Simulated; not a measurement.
# CH6BPS: rigid scan of one bond length from a Python script

A script is to give a rigid scan of one bond length; the system is CH6BPS.

All numbers are computed with an electronic-structure code, driven from Python. Level of theory: Hartree-Fock/6-31G*.

## (1) The system

Bond lengths: C1–S2 1.820 Å, S2–B3 1.887 Å, B3–P4 1.930 Å, C1–H5 1.110 Å, C1–H6 1.110 Å, C1–H7 1.109 Å, B3–H8 1.181 Å, P4–H9 1.453 Å, P4–H10 1.453 Å. Angles: C1–S2–B3 94.1°, S2–C1–H5 110.3°, S2–C1–H6 110.3°, S2–C1–H7 108.9°, H5–C1–H6 109.9°, H5–C1–H7 108.7°, H6–C1–H7 108.7°, S2–B3–P4 120.4°, S2–B3–H8 119.8°, P4–B3–H8 119.8°, B3–P4–H9 94.6°, B3–P4–H10 93.5°, H9–P4–H10 94.8°.

Input file ch6bps.xyz:

```xyz
10

C    -1.53330    0.31560    0.26050
S    -0.64530    0.74160   -1.26980
B     0.72880   -0.52010   -0.98470
P     2.31420   -0.03020    0.00110
H    -0.88890    0.50450    1.14490
H    -1.84420   -0.75020    0.24100
H    -2.44000    0.94970    0.33900
H     0.61290   -1.61880   -1.40200
H     1.75890    1.21550    0.50130
H     1.93680   -0.80760    1.16870
```

## (2) Script

Contents of scan_ch6bps.py:

```python
'''Stretching a bond of CH6BPS, the rest held rigid.'''

import dft as az
import matplotlib.pyplot as plt
import numpy as np


def main() -> None:
    geometry = az.Crystal.molecule_from_extxyz('ch6bps.xyz')

    symbols = [site.symbol for site in geometry.cartesian_sites]
    start = np.array([site.position_ang for site in geometry.cartesian_sites])
    axis = (start[2] - start[1]) / np.linalg.norm(start[2] - start[1])
    moving = [2, 3, 7, 8, 9]
    lengths, energies = [1.6, 1.74, 1.89, 2.08, 2.36, 2.83, 3.4, 4.15], []
    for length in lengths:
        xyz = start.copy()
        xyz[moving] += (length - np.linalg.norm(start[2] - start[1])) * axis
        point = az.Crystal.molecule()
        for symbol, place in zip(symbols, xyz):
            point = point.atom(symbol, place.tolist())
        setup = point.calculation()
        setup = setup.basis(gaussian='6-31G*')
        setup = setup.functional('HF')
        setup = setup.spin('collinear')
        report = setup.run(threads=1, pin='off').report
        energies.append(report['free_energy_ev'])
        print(f'r = {length:6.3f} A  E = {energies[-1]:.5f} eV  <S^2> = {abs(report["mean_field"]["state"]["spin_squared"]):.3f}')

    print('energy above the lowest point (eV):', [round(e - min(energies), 3) for e in energies])
    plt.figure(figsize=(4.5, 3))
    plt.plot(lengths, np.array(energies) - min(energies), 'o-')
    plt.xlabel('bond length (A)')
    plt.ylabel('E - E(min) (eV)')
    plt.tight_layout()
    plt.savefig('scan.png', dpi=100)


if __name__ == '__main__':
    main()
```

## (3) What the engine is handed

The engine receives this input (first run):

```yaml
crystal:
  periodic: [false, false, false]
  atoms:
    - { symbol: C, position_ang: [-1.5333, 0.3156, 0.2605] }
    - { symbol: S, position_ang: [-0.6453, 0.7416, -1.2698] }
    - { symbol: B, position_ang: [0.5197185504085253, -0.32812120300592124, -1.0280804827003345] }
    - { symbol: P, position_ang: [2.1051185504085255, 0.16177879699407877, -0.04228048270033436] }
    - { symbol: H, position_ang: [-0.8889, 0.5045, 1.1449] }
    - { symbol: H, position_ang: [-1.8442, -0.7502, 0.241] }
    - { symbol: H, position_ang: [-2.44, 0.9497, 0.339] }
    - { symbol: H, position_ang: [0.4038185504085253, -1.4268212030059213, -1.4453804827003343] }
    - { symbol: H, position_ang: [1.5498185504085251, 1.4074787969940787, 0.4579195172996656] }
    - { symbol: H, position_ang: [1.7277185504085253, -0.6156212030059212, 1.1253195172996657] }
basis:
  gaussian:
    orbitals: "6-31G*"
hamiltonian:
  xc: hf
magnetization:
  spin_polarized: true
```

## (4) The run

Run with:

```console
python scan_ch6bps.py
```

Standard output:

```text
r =  1.600 A  E = -21883.91512 eV  <S^2> = 0.000
r =  1.740 A  E = -21884.79397 eV  <S^2> = 0.000
r =  1.890 A  E = -21884.99117 eV  <S^2> = 0.000
r =  2.080 A  E = -21884.67627 eV  <S^2> = 0.000
r =  2.360 A  E = -21883.77598 eV  <S^2> = 0.000
r =  2.830 A  E = -21882.65153 eV  <S^2> = 0.653
r =  3.400 A  E = -21882.36878 eV  <S^2> = 0.938
r =  4.150 A  E = -21882.30609 eV  <S^2> = 1.003
energy above the lowest point (eV): [1.076, 0.197, 0.0, 0.315, 1.215, 2.34, 2.622, 2.685]
```

Run time: 24 s. Hardware: 1 thread of Arm Neoverse V2, shared host; peak memory 0.31 GiB.

## (5) Inputs of later runs

The engine's inputs for some of the other runs:

Run 2, against run 1:

```diff
@@ -6,2 +6,2 @@
-    - { symbol: B, position_ang: [0.5197185504085253, -0.32812120300592124, -1.0280804827003345] }
-    - { symbol: P, position_ang: [2.1051185504085255, 0.16177879699407877, -0.04228048270033436] }
+    - { symbol: B, position_ang: [0.6216576735692712, -0.4217218082689393, -1.0069300249366135] }
+    - { symbol: P, position_ang: [2.2070576735692713, 0.06817819173106072, -0.021130024936613628] }
@@ -11,3 +11,3 @@
-    - { symbol: H, position_ang: [0.4038185504085253, -1.4268212030059213, -1.4453804827003343] }
-    - { symbol: H, position_ang: [1.5498185504085251, 1.4074787969940787, 0.4579195172996656] }
-    - { symbol: H, position_ang: [1.7277185504085253, -0.6156212030059212, 1.1253195172996657] }
+    - { symbol: H, position_ang: [0.5057576735692711, -1.5204218082689394, -1.4242300249366135] }
+    - { symbol: H, position_ang: [1.6517576735692712, 1.3138781917310607, 0.47906997506338633] }
+    - { symbol: H, position_ang: [1.8296576735692713, -0.7092218082689392, 1.1464699750633864] }
```

Run 3, against run 1:

```diff
@@ -6,2 +6,2 @@
-    - { symbol: B, position_ang: [0.5197185504085253, -0.32812120300592124, -1.0280804827003345] }
-    - { symbol: P, position_ang: [2.1051185504085255, 0.16177879699407877, -0.04228048270033436] }
+    - { symbol: B, position_ang: [0.7308781626700703, -0.5220081710507444, -0.98426882018977] }
+    - { symbol: P, position_ang: [2.3162781626700704, -0.03210817105074433, 0.0015311798102300145] }
@@ -11,3 +11,3 @@
-    - { symbol: H, position_ang: [0.4038185504085253, -1.4268212030059213, -1.4453804827003343] }
-    - { symbol: H, position_ang: [1.5498185504085251, 1.4074787969940787, 0.4579195172996656] }
-    - { symbol: H, position_ang: [1.7277185504085253, -0.6156212030059212, 1.1253195172996657] }
+    - { symbol: H, position_ang: [0.6149781626700703, -1.6207081710507443, -1.4015688201897698] }
+    - { symbol: H, position_ang: [1.7609781626700702, 1.2135918289492558, 0.50173117981023] }
+    - { symbol: H, position_ang: [1.9388781626700704, -0.8095081710507444, 1.1691311798102302] }
```

Run 5, against run 1:

```diff
@@ -6,2 +6,2 @@
-    - { symbol: B, position_ang: [0.5197185504085253, -0.32812120300592124, -1.0280804827003345] }
-    - { symbol: P, position_ang: [2.1051185504085255, 0.16177879699407877, -0.04228048270033436] }
+    - { symbol: B, position_ang: [1.0731023618525746, -0.8362387744337336, -0.9132637119829932] }
+    - { symbol: P, position_ang: [2.6585023618525745, -0.3463387744337337, 0.0725362880170068] }
@@ -11,3 +11,3 @@
-    - { symbol: H, position_ang: [0.4038185504085253, -1.4268212030059213, -1.4453804827003343] }
-    - { symbol: H, position_ang: [1.5498185504085251, 1.4074787969940787, 0.4579195172996656] }
-    - { symbol: H, position_ang: [1.7277185504085253, -0.6156212030059212, 1.1253195172996657] }
+    - { symbol: H, position_ang: [0.9572023618525747, -1.9349387744337336, -1.3305637119829932] }
+    - { symbol: H, position_ang: [2.1032023618525746, 0.8993612255662664, 0.5727362880170068] }
+    - { symbol: H, position_ang: [2.2811023618525748, -1.1237387744337337, 1.2401362880170068] }
```

## (6) The engine's runs

From the records of these 8 runs:

```
run  distance (Å)  energy from run 3 (eV)  <S²>  SCF cycles  CPU time (s)
  1          1.60                  1.0760  0.00          11           1.1
  2          1.74                  0.1972  0.00          11             1
  3          1.89                  0.0000  0.00          12             1
  4          2.08                  0.3149  0.00          12             1
  5          2.36                  1.2152  0.00          48           1.8
  6          2.83                  2.3396  0.65         129           4.6
  7          3.40                  2.6224  0.94         151           4.8
  8          4.15                  2.6851  1.00         257             7
```

## (7) Outcome

| quantity | value |
| --- | --- |
| runs compared | 8 |
| range of energy | 2.685 eV |
| lowest point, distance (Å) | 1.89 |

The curve has its lowest point inside the range, at 1.89. The ends stand 1.08 and 2.69 eV above it. The dearest, run 8 (distance 4.15), took some 7 times as long as run 4 (distance 2.08). The rest of the molecule is held rigid at a force-field or estimated start geometry, and the basis set is modest; single-reference methods fail as a bond breaks.
